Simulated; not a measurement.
**CH3NOSSi (SMILES [H]/N=C1/S[SiH]1O): BHLYP/def2-SVP**

Aim: the vertical ionisation energy of CH3NOSSi at BHLYP/def2-SVP, from 2 runs. 

The results are computed with an electronic-structure code.

93 further runs of the same task are left out: 93 set aside as unsound or not needed. Runs told in other sessions of the task aren't counted.

## Step 1: Starting point

CH3NOSSi has 8 atoms, charge 0, and is taken as a singlet. SMILES: `[H]/N=C1/S[SiH]1O`. Geometry: relaxed at PBE0-D4/def2-TZVP. This is one conformer, not always the lowest.

Bond lengths: N1–C2 1.252 Å, C2–S3 1.831 Å, C2–Si4 1.825 Å, S3–Si4 2.100 Å, Si4–O5 1.628 Å, N1–H6 1.020 Å, Si4–H7 1.472 Å, O5–H8 0.960 Å. Some angles: N1–C2–S3 127.6°, N1–C2–Si4 162.3°, S3–C2–Si4 70.1°, C2–S3–Si4 54.8°, C2–Si4–S3 55.1°, C2–Si4–O5 124.0°, S3–Si4–O5 121.8°, C2–N1–H6 110.6°, C2–Si4–H7 122.3°, S3–Si4–H7 120.6°.

## Step 2: A single-point energy at BHLYP/def2-SVP

job.yaml reads:

```yaml
crystal:
  periodic: [false, false, false]
  atoms:
    - symbol: N
      position_ang: [0.190900, 1.673800, 1.393300]
    - symbol: C
      position_ang: [0.219800, 0.565600, 0.811600]
    - symbol: S
      position_ang: [-0.007900, -1.092800, 1.554500]
    - symbol: Si
      position_ang: [0.323000, -0.715300, -0.484600]
    - symbol: O
      position_ang: [-0.831600, -0.972800, -1.603400]
    - symbol: H
      position_ang: [0.347300, 2.431900, 0.729100]
    - symbol: H
      position_ang: [1.597600, -1.091500, -1.118200]
    - symbol: H
      position_ang: [-1.746800, -0.856000, -1.337900]
basis:
  gaussian: {orbitals: def2-SVP}
hamiltonian: {xc: {name: BHLYP}}
accuracy: high
output: {orbitals: {seedname: orbitals}}
```

On the command line:

```
$ dft run job.yaml --threads 1 --pin off --max-ram 2610MiB --events-out events.jsonl --progress --plain --runs-dir runs
```

The program printed:

```text
Warning: RAYON_NUM_THREADS=1 ignored (pool sized by the plan → 1); use --threads N
Functional definition: BHLYP
  name "BHLYP"
  parameter a = 0.5
  exchange = (1 - a)*b88_x + a*exact_x
  correlation = lyp_c
2023 factors; integrals over basis functions are off by at most 5.1e-8 eV
mean field evaluation 1: about -23317.1128 eV, gradient 5.6e1 eV
mean field evaluation 2: about -23312.8437 eV, gradient 7.2e1 eV
mean field evaluation 4: about -23323.3385 eV, gradient 3.7e0 eV
mean field evaluation 8: about -23323.9031 eV, gradient 8.7e-1 eV
mean field evaluation 16: about -23323.9055 eV, gradient 3.8e-4 eV
mean field -23323.90554527 eV, -857.1377192777 hartree, gradient 4.0e-8 eV, S^2 0.000000; 0 other end points of the search recorded, 0 dependent functions left out
reference -23323.90557164 eV, -857.1377202469 hartree; 27, 27 occupied and 66, 66 virtual orbitals, 2023 factors
Total energy: -23323.90557164 eV, -857.1377202469 hartree
```

Wall time 11 s (1 thread of Arm Neoverse V2, shared host); peak memory 0.33 GiB.

## Step 3: The doublet cation

job.yaml: that of step 2 with these lines changed.

```diff
@@ -1 +1,3 @@
+basis:
+  gaussian: {orbitals: def2-SVP}
 crystal:
@@ -3,3 +5,3 @@
   atoms:
-    - symbol: N
+    - symbol: "N"
       position_ang: [0.190900, 1.673800, 1.393300]
@@ -19,4 +21,4 @@
       position_ang: [-1.746800, -0.856000, -1.337900]
-basis:
-  gaussian: {orbitals: def2-SVP}
+total_charge: 1
+magnetization: {spin_polarized: true, initial_magnetization: 1}
 hamiltonian: {xc: {name: BHLYP}}
```

On the command line:

```
$ dft run job.yaml --threads 1 --pin off --max-ram 2610MiB --events-out events.jsonl --progress --plain --runs-dir runs
```

The program printed:

```text
Warning: RAYON_NUM_THREADS=1 ignored (pool sized by the plan → 1); use --threads N
[... 5 set-up lines as earlier in the session ...]
2022 factors; integrals over basis functions are off by at most 5.1e-8 eV
mean field evaluation 1: about -23303.2323 eV, gradient 5.2e1 eV
mean field evaluation 2: about -23284.8827 eV, gradient 8.1e1 eV
mean field evaluation 4: about -23314.4648 eV, gradient 7.9e0 eV
mean field evaluation 8: about -23314.7611 eV, gradient 4.6e-1 eV
mean field evaluation 16: about -23314.7849 eV, gradient 9.1e-2 eV
mean field evaluation 32: about -23314.7897 eV, gradient 9.3e-5 eV
mean field -23314.78968743 eV, -856.8027176811 hartree, gradient 6.1e-8 eV, S^2 0.771177; 2 other end points of the search recorded, 0 dependent functions left out
reference -23314.78971324 eV, -856.8027186293 hartree; 27, 26 occupied and 66, 67 virtual orbitals, 2022 factors
Total energy: -23314.78971324 eV, -856.8027186293 hartree
```

Run time: 29 s. Hardware: 1 thread of Arm Neoverse V2, shared host; peak memory 0.48 GiB.

## Step 4: Summary of results

Level: BHLYP/def2-SVP.

| quantity | value |
| --- | --- |
| singlet CH3NOSSi: total energy | -857.13772 Eh |
| singlet CH3NOSSi: HOMO energy | -8.04 eV |
| singlet CH3NOSSi: LUMO energy | 0.23 eV |
| singlet CH3NOSSi: HOMO–LUMO gap | 8.27 eV |
| doublet cation: total energy | -856.80272 Eh |
| doublet cation: HOMO energy (highest over α and β) | -14.70 eV |
| doublet cation: LUMO energy (lowest over α and β) | -10.15 eV |
| doublet cation: ⟨S²⟩ | 0.771 |
| vertical ionisation energy (to the doublet cation) | 9.116 eV |

The vertical ionisation energy comes to 9.12 eV (210 kcal/mol). The negative HOMO energy of the first species, 8.04 eV, lies 1.08 eV below that difference.
